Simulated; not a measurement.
# SiCl2OF (SMILES [O][Si](F)(Cl)Cl): UPBE-QIDH/cc-pVDZ

Aim: the electronic atomisation energy of SiCl2OF at UPBE-QIDH/cc-pVDZ, from 5 runs. 

Program for the calculation: unnamed code.

70 further runs of the same task are left out: 10 that didn't finish, 60 set aside as unsound or not needed. Runs told in other sessions of the task aren't counted.

**1. The structure to begin with**

SiCl2OF has 5 atoms, charge 0, and is taken as a doublet. As SMILES, `[O][Si](F)(Cl)Cl`. The coordinates come from a PBE0-D4/def2-TZVP relaxation.

Bond lengths: O1–Si2 1.643 Å, Si2–F3 1.574 Å, Si2–Cl4 2.012 Å, Si2–Cl5 2.011 Å. Angles: O1–Si2–F3 113.3°, O1–Si2–Cl4 105.6°, O1–Si2–Cl5 107.2°, F3–Si2–Cl4 108.3°, F3–Si2–Cl5 107.9°, Cl4–Si2–Cl5 114.8°.

**2. The energy at UPBE-QIDH/cc-pVDZ**

Contents of input.yaml:

```yaml
crystal:
  periodic: [false, false, false]
  atoms:
    - {symbol: O, position_ang: [1.205200, -1.120900, 0.351000]}
    - {symbol: Si, position_ang: [0.002000, -0.037300, 0.071900]}
    - {symbol: F, position_ang: [-0.944500, 0.175500, 1.311100]}
    - {symbol: Cl, position_ang: [-1.088600, -0.815800, -1.428500]}
    - {symbol: Cl, position_ang: [0.875700, 1.725000, -0.347000]}
basis:
  gaussian: {orbitals: cc-pVDZ}
magnetization: {spin_polarized: true, initial_magnetization: 1}
hamiltonian: {xc: {name: PBE-QIDH}}
correlation: {frozen_orbitals: {Cl: 5, F: 1, O: 1, Si: 5}}
accuracy: high
output: {orbitals: {seedname: orbitals}}
```

Started as:

```
dft run input.yaml --threads 1 --pin off --max-ram 3480MiB --events-out events.jsonl --progress --plain --runs-dir runs
```

The program printed:

```text
Warning: RAYON_NUM_THREADS=1 ignored (pool sized by the plan → 1); use --threads N
Functional definition: PBE-QIDH
  name "PBE-QIDH"
  parameter a = 3^(-1/3)
  parameter c = 1/3
  exchange = (1 - a)*pbe_x + a*exact_x
  correlation = (1 - c)*pbe_c + c*(mp2_os + mp2_ss)
1763 factors; integrals over basis functions are off by at most 3.0e-9 eV
mean field evaluation 1: about -37648.0336 eV, gradient 3.8e1 eV
mean field evaluation 2: about -37648.0787 eV, gradient 3.8e1 eV
mean field evaluation 4: about -37656.1729 eV, gradient 9.1e0 eV
mean field evaluation 8: about -37657.1699 eV, gradient 4.7e-1 eV
mean field evaluation 16: about -37657.1747 eV, gradient 7.7e-3 eV
mean field evaluation 32: about -37657.1747 eV, gradient 1.4e-4 eV
mean field evaluation 64: about -37657.0295 eV, gradient 5.7e-2 eV
mean field -37657.17470396 eV, -1383.8756454207 hartree, gradient 9.1e-8 eV, S^2 0.753912; 3 other end points of the search recorded, 0 dependent functions left out
17 core orbitals not correlated: weight in the atoms' cores, before any rotation towards them, 1.000 or more for the frozen orbitals, at most 0.000 for the correlated occupied ones
reference -37657.17470480 eV, -1383.8756454515 hartree; 16, 15 occupied and 49, 50 virtual orbitals, 1763 factors
second order -20.74730827 eV of doubles, -0.00000000 eV of singles
Total energy: -37664.09047422 eV, -1384.1297952901 hartree
```

Run time: 44 s. Hardware: 1 thread of Arm Neoverse V1, shared host; peak memory 0.47 GiB.

**3. The Cl atom, same level**

Contents of input.yaml:

```yaml
crystal:
  periodic: [false, false, false]
  atoms:
    - {symbol: Cl, position_ang: [0.000000, 0.000000, 0.000000]}
basis:
  gaussian:
    orbitals: cc-pVDZ
magnetization:
  spin_polarized: true
  initial_magnetization: 1
hamiltonian:
  xc: {name: PBE-QIDH}
correlation:
  frozen_orbitals: {Cl: 5}
accuracy: high
```

Run the same way, it converges to -459.89054 Eh (log not shown).

**4. The F atom**

Contents of in.yaml:

```yaml
crystal:
  periodic: [false, false, false]
  atoms:
    - {symbol: F, position_ang: [0.000000, 0.000000, 0.000000]}
basis:
  gaussian:
    orbitals: cc-pVDZ
magnetization:
  spin_polarized: true
  initial_magnetization: 1
hamiltonian:
  xc: {name: PBE-QIDH}
correlation:
  frozen_orbitals: {F: 1}
accuracy: high
```

Run the same way, it converges to -99.60840 Eh (log not shown).

**5. The O atom at the same level**

Contents of molecule.yaml:

```yaml
crystal:
  periodic: [false, false, false]
  atoms:
    - {symbol: O, position_ang: [0.000000, 0.000000, 0.000000]}
basis:
  gaussian: {orbitals: cc-pVDZ}
magnetization: {spin_polarized: true, initial_magnetization: 2}
hamiltonian: {xc: {name: PBE-QIDH}}
correlation: {frozen_orbitals: {O: 1}}
accuracy: high
```

Run the same way, it converges to -74.97250 Eh (log not shown).

**6. The Si atom**

Contents of in.yaml:

```yaml
crystal:
  periodic: [false, false, false]
  atoms:
    - {symbol: Si, position_ang: [0.000000, 0.000000, 0.000000]}
basis:
  gaussian:
    orbitals: cc-pVDZ
accuracy: high
correlation:
  frozen_orbitals: {Si: 5}
hamiltonian:
  xc: {name: PBE-QIDH}
magnetization:
  spin_polarized: true
  initial_magnetization: 2
```

Run the same way, it converges to -289.15460 Eh (log not shown).

**7. Outcome**

Level: UPBE-QIDH/cc-pVDZ, 17 core orbitals frozen.

| quantity | value |
| --- | --- |
| molecule: total energy | -1384.12980 Eh |
| molecule: HOMO energy (SCF part's orbitals) (highest over α and β) | -12.31 eV |
| molecule: LUMO energy (SCF part's orbitals) (lowest over α and β) | -2.20 eV |
| molecule: ⟨S²⟩ | 0.754 |
| Cl atom: total energy | -459.89054 Eh |
| Cl atom: ⟨S²⟩ | 0.754 |
| F atom: total energy | -99.60840 Eh |
| F atom: ⟨S²⟩ | 0.751 |
| O atom: total energy | -74.97250 Eh |
| O atom: ⟨S²⟩ | 2.003 |
| Si atom: total energy | -289.15460 Eh |
| Si atom: ⟨S²⟩ | 2.007 |
| electronic atomisation energy | 16.686 eV |

In words: Taking the molecule apart into free atoms costs 16.69 eV (1610 kJ/mol), before zero-point energy and without spin-orbit coupling.
